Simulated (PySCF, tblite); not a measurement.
# Ge2H11NSi2: geometry, infrared bands and NMR shifts

Aim: predict the infrared bands and NMR shifts of Ge2H11NSi2 (`N[SiH2][GeH2][GeH2][SiH3]`).

The runs use tblite 0.8.0 and PySCF 2.14.0, with density-fitted response routines of our own; the level of theory stands in each step. All values are computed, except where a source is named. Atoms are numbered from 0 throughout.

## 1. The starting structure

16 atoms, charge 0, multiplicity 1; geometry from: force field or distance geometry start.

Bonds of the start (Å): N0–Si1 1.80, Si1–Ge2 2.30, Ge2–Ge3 2.41, Ge3–Si4 2.34, N0–H5 1.04, N0–H6 1.05, Si1–H7 1.47, Si1–H8 1.49, Ge2–H9 1.56, Ge2–H10 1.54, Ge3–H11 1.53, Ge3–H12 1.54, Si4–H13 1.48, Si4–H14 1.46, Si4–H15 1.47.

## 2. Relaxing the molecule with GFN2-xTB

What the job is given:

```
{"job": {"kind": "relax", "xc": "GFN2-xTB", "basis": "xTB"}, "charge": 0, "multiplicity": 1}
N      2.445000     1.013600     0.440800
Si     1.847800    -0.590800    -0.116800
Ge     0.128900    -0.397400    -1.625800
Ge    -1.570600     0.916900    -0.529000
Si    -2.258200    -0.379500     1.298800
H      3.170800     1.338100    -0.224400
H      2.883700     0.842200     1.374900
H      2.978900    -1.378600    -0.619900
H      1.264200    -1.228900     1.096400
H     -0.486800    -1.821500    -1.792400
H      0.553700     0.228600    -2.965100
H     -2.731200     1.248800    -1.470100
H     -1.012400     2.222700     0.069600
H     -1.482200    -1.640600     1.360500
H     -3.672000    -0.688400     1.114800
H     -2.067200     0.323800     2.576400
```

Launch:

```sh
$ OMP_NUM_THREADS=1 python probes_run.py task.json out
```

One launch serves the whole session: the jobs run in the order shown.

What it wrote:

```text
step      E/eV     max force
  0    -431.26133    1.642
  1    -431.36275    1.038
  2    -431.44214    0.930
  3    -431.47407    0.810
  4    -431.56220    0.571
  5    -431.57778    0.502
  6    -431.61481    0.565
  7    -431.62746    0.446
  8    -431.63904    0.250
  9    -431.64566    0.175
 10    -431.65047    0.210
 11    -431.65380    0.218
 12    -431.65762    0.164
 13    -431.66130    0.191
 14    -431.66442    0.198
 15    -431.66694    0.144
 16    -431.66892    0.114
 17    -431.67058    0.152
 18    -431.67234    0.195
 19    -431.67461    0.212
 20    -431.67764    0.190
 21    -431.68128    0.149
 22    -431.68537    0.178
 23    -431.69019    0.246
 24    -431.69540    0.260
 25    -431.69999    0.229
 26    -431.70283    0.312
 27    -431.70684    0.150
 28    -431.71066    0.172
 29    -431.71710    0.232
 30    -431.72081    0.245
 31    -431.72479    0.176
 32    -431.72796    0.197
 33    -431.72891    0.358
 34    -431.73245    0.183
 35    -431.73428    0.124
 36    -431.73754    0.093
 37    -431.73821    0.094
 38    -431.73952    0.088
 39    -431.74021    0.070
 40    -431.74108    0.067
 41    -431.74154    0.050
 42    -431.74185    0.056
 43    -431.74213    0.066
 44    -431.74253    0.062
 45    -431.74312    0.079
 46    -431.74399    0.077
 47    -431.74459    0.060
 48    -431.74495    0.050
 49    -431.74521    0.043
 50    -431.74554    0.060
 51    -431.74620    0.077
 52    -431.74727    0.112
 53    -431.74844    0.107
 54    -431.74915    0.056
 55    -431.74947    0.060
 56    -431.74981    0.059
 57    -431.75045    0.084
 58    -431.75157    0.121
 59    -431.75301    0.114
 60    -431.75414    0.071
 61    -431.75465    0.053
 62    -431.75491    0.043
 63    -431.75523    0.045
 64    -431.75567    0.058
 65    -431.75621    0.065
 66    -431.75671    0.056
 67    -431.75704    0.039
 68    -431.75724    0.027
 69    -431.75739    0.031
 70    -431.75763    0.052
 71    -431.75800    0.069
 72    -431.75845    0.065
 73    -431.75878    0.039
 74    -431.75892    0.024
 75    -431.75898    0.023
 76    -431.75907    0.027
 77    -431.75921    0.036
 78    -431.75941    0.036
 79    -431.75961    0.029
 80    -431.75974    0.019
 81    -431.75980    0.016
 82    -431.75984    0.016
 83    -431.75990    0.019
 84    -431.75998    0.024
 85    -431.76008    0.022
 86    -431.76015    0.017
 87    -431.76019    0.013
 88    -431.76021    0.015
 89    -431.76024    0.017
 90    -431.76029    0.021
 91    -431.76036    0.026
 92    -431.76042    0.019
 93    -431.76046    0.013
 94    -431.76048    0.012
 95    -431.76050    0.012
 96    -431.76052    0.020
 97    -431.76057    0.027
 98    -431.76065    0.027
 99    -431.76072    0.019
100    -431.76076    0.011
101    -431.76078    0.009
```

The steps of the relaxation: (not every step is listed)

| step | energy from step 0 (eV) | largest force (eV/Å) |
| --- | --- | --- |
| 0 | 0.0000 | 1.6416 |
| 1 | -0.1014 | 1.0381 |
| 2 | -0.1808 | 0.9302 |
| 3 | -0.2127 | 0.8104 |
| 4 | -0.3009 | 0.5708 |
| 5 | -0.3165 | 0.5019 |
| 6 | -0.3535 | 0.5646 |
| 7 | -0.3661 | 0.4464 |
| 8 | -0.3777 | 0.2504 |
| 16 | -0.4076 | 0.1138 |
| 24 | -0.4341 | 0.2602 |
| 32 | -0.4666 | 0.1974 |
| 40 | -0.4798 | 0.0673 |
| 48 | -0.4836 | 0.0503 |
| 56 | -0.4885 | 0.0586 |
| 64 | -0.4943 | 0.0581 |
| 72 | -0.4971 | 0.0653 |
| 80 | -0.4984 | 0.0187 |
| 88 | -0.4989 | 0.0147 |
| 96 | -0.4992 | 0.0204 |
| 97 | -0.4992 | 0.0273 |
| 98 | -0.4993 | 0.0268 |
| 99 | -0.4994 | 0.0190 |
| 100 | -0.4994 | 0.0108 |
| 101 | -0.4995 | 0.0088 |

Distances of close pairs at the start and the end, largest changes first:

| bond | before (Å) | after (Å) | change (Å) |
| --- | --- | --- | --- |
| N0–Si1 | 1.800 | 1.721 | -0.079 |
| Si1–Ge2 | 2.295 | 2.339 | +0.043 |
| Ge2–H9 | 1.560 | 1.520 | -0.041 |
| N0–H6 | 1.046 | 1.007 | -0.039 |
| N0–H5 | 1.037 | 1.008 | -0.029 |
| Si1–H8 | 1.490 | 1.465 | -0.025 |
| Ge3–H12 | 1.541 | 1.521 | -0.020 |
| Ge2–H10 | 1.538 | 1.522 | -0.017 |

The final coordinates are the input of the step that follows.

## 3. Vibrational analysis with GFN2-xTB

What the job is given:

```
{"job": {"kind": "ir", "xc": "GFN2-xTB", "basis": "xTB"}, "charge": 0, "multiplicity": 1}
N      2.668057     0.768369     0.496298
Si     2.199820    -0.751637    -0.162142
Ge     0.291186    -0.306354    -1.438285
Ge    -1.659346     0.701174    -0.456011
Si    -2.646048    -0.261736     1.439332
H      2.681009     1.573956    -0.109337
H      3.450960     0.808479     1.128632
H      3.224016    -1.437110    -0.968894
H      1.914917    -1.590253     1.004810
H     -0.175100    -1.595154    -2.094962
H      0.629126     0.488445    -2.691013
H     -2.686783     0.897576    -1.561015
H     -1.318446     2.159017    -0.189132
H     -2.068874    -1.584205     1.698756
H     -4.089758    -0.426929     1.265941
H     -2.422336     0.565305     2.625610
```

What it wrote:

```text
mode    cm-1     km/mol
  1     -33.4      0.01
  2     -17.0      1.27
  3      11.1      0.50
  4      45.9      0.44
  5      75.3      2.43
  6     145.2      0.99
  7     223.4     21.99
  8     228.1      8.70
  9     244.5     17.75
 10     275.1      3.01
 11     361.7     10.99
 12     374.9      0.71
 13     439.6      5.01
 14     444.8     22.08
 15     463.0     31.21
 16     523.7     81.84
 17     556.2    423.01
 18     572.9     55.96
 19     594.9    954.33
 20     609.1     44.57
 21     680.0    145.51
 22     691.3    132.23
 23     785.7    332.42
 24     792.0    115.44
 25     793.1    172.88
 26     805.6    133.62
 27     830.5    401.70
 28     883.7    225.66
 29     893.9    189.93
 30     898.1    124.82
 31    1522.7     53.38
 32    1796.2    511.27
 33    1808.3    263.98
 34    1868.8    333.74
 35    1884.7    996.85
 36    2147.9    429.92
 37    2223.1     85.53
 38    2230.2    440.25
 39    2246.8    229.46
 40    2251.4    382.73
 41    3461.6      2.85
 42    3497.0      4.01
```

Which atoms move in the most intense modes:

| cm⁻¹ | km/mol | atoms |
| --- | --- | --- |
| 556 | 423.0 | H9 36 %, H12 32 % |
| 595 | 954.3 | H10 45 %, H11 25 %, H7 14 % |
| 830 | 401.7 | H6 27 %, H5 26 %, H7 11 %, H8 11 % |
| 1796 | 511.3 | H12 31 %, H11 30 %, H10 20 %, H9 18 % |
| 1885 | 996.9 | H9 52 %, H10 24 %, H12 16 % |
| 2148 | 429.9 | H7 96 % |
| 2230 | 440.2 | H8 49 %, H13 46 % |
| 2251 | 382.7 | H15 64 %, H14 31 % |

## 4. NMR shieldings: PBE0/pcSseg-1

The job, as its differences from that of step 3:

```diff
@@ -1,2 +1,2 @@
-{"job": {"kind": "ir", "xc": "GFN2-xTB", "basis": "xTB"}, "charge": 0, "multiplicity": 1}
+{"job": {"kind": "nmr", "xc": "PBE0", "basis": "pcSseg-1"}, "charge": 0, "multiplicity": 1}
 N      2.668057     0.768369     0.496298
```

With the program's defaults for keys left out, this is: GIAO PBE0/pcSseg-1 NMR shielding, non-relativistic, gas phase.

What it wrote:

```text
coarse grid: 59968 points
cycle   1  E = -4792.9787103986  dE = -1.271e+00  |g| = 1.211e+00  |ddm| = 3.757e+00
cycle   2  E = -4792.9283863801  dE =  5.032e-02  |g| = 1.217e+00  |ddm| = 1.261e+00
cycle   3  E = -4793.0725386531  dE = -1.442e-01  |g| = 1.557e-01  |ddm| = 9.048e-01
cycle   4  E = -4793.0768082895  dE = -4.270e-03  |g| = 5.764e-02  |ddm| = 1.820e-01
cycle   5  E = -4793.0773944767  dE = -5.862e-04  |g| = 7.485e-03  |ddm| = 4.893e-02
cycle   6  E = -4793.0774057838  dE = -1.131e-05  |g| = 1.602e-03  |ddm| = 1.074e-02
cycle   7  E = -4793.0774067224  dE = -9.386e-07  |g| = 2.792e-04  |ddm| = 2.898e-03
final grid: 120016 points
cycle   8  E = -4793.0773341548  dE = -6.349e-08  |g| = 2.819e-04  |ddm| = 1.710e-03
cycle   9  E = -4793.0773341505  dE =  4.346e-09  |g| = 3.418e-04  |ddm| = 7.193e-04
cycle  10  E = -4793.0773341784  dE = -2.795e-08  |g| = 4.469e-05  |ddm| = 3.602e-04
cycle  11  E = -4793.0773341788  dE = -3.783e-10  |g| = 6.136e-06  |ddm| = 4.530e-05
converged SCF energy = -4793.0773341788

GIAO shielding tensors (ppm)
atom      isotropic    diamagn.    paramagn.     s11        s22        s33       span
  0 N      265.280     315.289     -50.009    227.949    260.827    307.063     79.114
  1 Si     393.751     879.149    -485.398    347.606    371.448    462.198    114.591
  2 Ge    1705.586    2759.023   -1053.437   1662.729   1690.563   1763.467    100.738
  3 Ge    1717.394    2758.172   -1040.778   1671.921   1707.045   1773.215    101.294
  4 Si     459.601     879.731    -420.130    450.147    452.630    476.025     25.878
  5 H       31.821      31.620       0.202     23.769     30.266     41.428     17.659
  6 H       31.657      28.520       3.137     23.238     26.684     45.049     21.811
  7 H       26.312      27.832      -1.520     21.777     24.580     32.579     10.802
  8 H       26.676      29.124      -2.447     23.819     24.960     31.250      7.430
  9 H       28.511      30.552      -2.041     21.253     23.379     40.900     19.647
 10 H       28.216      30.590      -2.373     21.082     22.936     40.630     19.547
 11 H       28.209      30.134      -1.925     20.634     23.019     40.974     20.341
 12 H       28.281      30.627      -2.346     21.182     23.334     40.328     19.146
 13 H       28.107      28.682      -0.575     23.507     27.247     33.567     10.060
 14 H       28.020      28.119      -0.099     23.751     25.491     34.816     11.065
 15 H       27.975      28.349      -0.374     23.964     25.634     34.326     10.363
```

Run time: 89 s. Hardware: 1 thread of Arm Neoverse N1, shared host; peak memory 0.9 GiB.

Shifts follow as δ = σ(reference) − σ, with reference shieldings (ppm) from runs at the same level and on the same kind of geometry: 1H TMS 31.72, 29Si TMS 349.2, 15N NH3 267.7, 73Ge GeMe4 1331. The references are single molecules in the gas phase, so shifts against H2O, NH3, PH3, H3PO4 or CFCl3 are not on the usual liquid scales and can be off by tens of ppm. Atoms listed in one row are averaged.

| atoms | environment | σ (ppm) | δ (ppm) |
| --- | --- | --- | --- |
| H7, H8 | hydrogen on a silicon bonded to Ge, N | 26.49 | 5.22 |
| H13, H14, H15 | hydrogen on a silicon bonded to Ge | 28.03 | 3.68 |
| H11, H12 | hydrogen on a germanium bonded to Ge, Si | 28.25 | 3.47 |
| H9, H10 | hydrogen on a germanium bonded to Ge, Si | 28.36 | 3.35 |
| H5, H6 | hydrogen on a nitrogen bonded to Si | 31.74 | -0.02 |
| N0 | nitrogen bonded to Si, 2 H | 265.3 | 2.4 |
| Si1 | silicon bonded to Ge, N, 2 H | 393.8 | -44.6 |
| Si4 | silicon bonded to Ge, 3 H | 459.6 | -110.4 |
| Ge2 | germanium bonded to Ge, Si, 2 H | 1706 | -375 |
| Ge3 | germanium bonded to Ge, Si, 2 H | 1717 | -386 |

Charges from the same density, by scheme (e):

| atoms | Mulliken | IAO | Hirshfeld | ESP fit |
| --- | --- | --- | --- | --- |
| N0 | -0.63 | -0.84 | -0.32 | -1.00 |
| Si1 | 0.69 | 0.66 | 0.28 | 0.59 |
| Ge2 | -0.30 | 0.06 | 0.13 | -0.05 |
| Ge3 | -0.25 | 0.08 | 0.14 | 0.13 |
| Si4 | 0.39 | 0.33 | 0.22 | 0.23 |

Mayer bond orders: N0–Si1 1.04, Si1–Ge2 0.88, Ge2–Ge3 0.91, Ge3–Si4 0.88.

Orbitals, density, ELF and potential are computed afterwards from the orbital file.

Frontier orbitals at PBE0/pcSseg-1, with the share of their density that lies nearest to each atom:

| orbital | energy (eV) | lies on |
| --- | --- | --- |
| HOMO | -7.44 | N0 53 %; H7 16 %; H5, H6 about 7 % each |
| LUMO | -0.47 | Ge2, Ge3 about 16 % each; Si1 10 %; H7, H10, H11 about 8 % each |

ELF in a plane through or near 4 of the atoms.

Values, 10 rows by 14 columns:
```
0.00 0.00 0.00 0.00 0.00 0.00 0.00 0.00 0.00 0.00 0.00 0.00 0.00 0.00
0.00 0.00 0.00 0.00 0.00 0.00 0.00 0.00 0.00 0.00 0.00 0.00 0.00 0.00
0.00 0.00 0.00 0.00 0.00 0.02 0.01 0.00 0.01 0.08 0.12 0.01 0.00 0.00
0.00 0.00 0.00 0.01 0.06 0.39 0.14 0.00 0.10 0.43 0.35 0.16 0.03 0.00
0.00 0.00 0.01 0.11 0.12 0.09 0.18 0.04 0.27 0.15 0.23 1.00 0.94 0.00
0.00 0.00 0.07 0.59 0.22 0.40 0.64 0.56 0.53 0.85 0.53 0.99 0.77 0.00
0.00 0.00 0.00 0.09 0.10 0.46 0.66 0.27 0.46 0.38 0.06 0.01 0.00 0.00
0.00 0.00 0.00 0.00 0.04 0.80 0.64 0.24 0.13 0.81 0.35 0.00 0.00 0.00
0.00 0.00 0.00 0.00 0.01 0.53 0.45 0.03 0.00 0.04 0.00 0.00 0.00 0.00
0.00 0.00 0.00 0.00 0.00 0.00 0.00 0.00 0.00 0.00 0.00 0.00 0.00 0.00
```
The map spans 13.7 Å across and 10.3 Å up, centred on the molecule. Atoms in the plane (x, y in Å): Si1 (-2.2, 0.3), Ge2 (-0.6, -1.3), Si4 (2.9, 0.9), H14 (4.2, 0.5).

log10 of the density (e/Å³) in the same plane.

Ten even steps from '0' (-4.0) to '9' (2.3):
```
0000000000000000000000000000
0000000000000000000000000000
0000000000000000000100000000
0000000001110000112221100000
0000000112221101223332210000
0000001233332212334443321000
0000012344443222345554332100
0000123455553323455755543200
0000234556654333456866653210
0001234568655444555556653210
0001234556655555555555543200
0001234445567755555443332100
0000123334569965554432211000
0000011233556654444432100000
0000001123555544444432100000
0000000123454433333321000000
0000000012333322222210000000
0000000001222211110000000000
0000000000111100000000000000
0000000000000000000000000000
```
The map spans 13.7 Å across and 10.3 Å up, centred on the molecule. Atoms in the plane (x, y in Å): Si1 (-2.2, 0.3), Ge2 (-0.6, -1.3), Si4 (2.9, 0.9), H14 (4.2, 0.5).

On the surface of density 0.002 e/bohr³ the electrostatic potential runs from -0.94 V near N0 to 1.56 V near H6.

## 5. Summary of results

```
                                                              quantity                              value
                             strongest single infrared mode (GFN2-xTB)              1885 cm⁻¹, 997 km/mol
                                          zero-point energy (GFN2-xTB)                      58.9 kcal/mol
1H shifts against TMS (PBE0/pcSseg-1, means over atoms taken as alike)  5.22, 3.68, 3.47, 3.35, -0.02 ppm
                                15N shifts against NH3 (PBE0/pcSseg-1)                            2.4 ppm
                               29Si shifts against TMS (PBE0/pcSseg-1)                  -44.6, -110.4 ppm
                             73Ge shifts against GeMe4 (PBE0/pcSseg-1)                     -375, -386 ppm
                                 surface potential, least and greatest                 -0.94 V and 1.56 V
```

In words: Relaxing lowered the energy by 0.499 eV in 101 steps; the close pair that moved most is N0–Si1, from 1.800 to 1.721 Å. The lowest mode is imaginary (33i cm⁻¹), so the xTB geometry is not a minimum. The strongest single mode, at 1885 cm⁻¹, moves mainly H9. Unscaled tight-binding wavenumbers are off by several per cent, some by more. Its intensities can rank the bands wrongly. At PBE0/pcSseg-1: Shielding is most anisotropic at Si1 (span 115 ppm, paramagnetic term -485 ppm). At PBE0/pcSseg-1, counted by nearest atom on the grid, the HOMO lies on N0 53 %; H7 16 %, the LUMO on Ge2, Ge3 about 16 % each; Si1 10 %. Spin-orbit coupling is left out, which matters for shieldings and couplings at and beside the heavy atoms.
